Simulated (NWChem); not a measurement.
norbornadiene (C7H8); SMILES C1=CC2C=CC1C2

```xyz
15

C     -0.6683    -1.2369     0.5180
C      0.6683    -1.2369     0.5180
C      1.1162     0.0000    -0.2728
C      0.6683     1.2369     0.5180
C     -0.6683     1.2369     0.5180
C     -1.1162     0.0000    -0.2728
C      0.0000     0.0000    -1.3457
H     -1.3404    -1.9313     1.0240
H      1.3404    -1.9313     1.0240
H      2.1584     0.0000    -0.6181
H      1.3404     1.9313     1.0240
H     -1.3404     1.9313     1.0240
H     -2.1584     0.0000    -0.6181
H      0.0000     0.9054    -1.9718
H      0.0000    -0.9054    -1.9718
```
Atoms are numbered in this order, from 1.

All runs: NWChem. The geometry was optimised at PBE0/def2-SVP. Total energies compare along this basis series because the functional is fixed.

```tsv
level	basis functions	energy (Ha)	highest occupied level (eV)	orbital gap (eV)	dipole (D)	relative time
TPSS/pcseg-1	138	-271.4816	-5.42	4.29	0.05	3
TPSS/pcseg-2	322	-271.6248	-5.40	4.21	0.07	30
TPSS/STO-3G	43	-268.3108	-3.64	5.49	0.13	1
TPSS/def2-SVP	138	-271.3450	-5.31	4.33	0.01	3
```

Times are rough ratios from one shared machine.
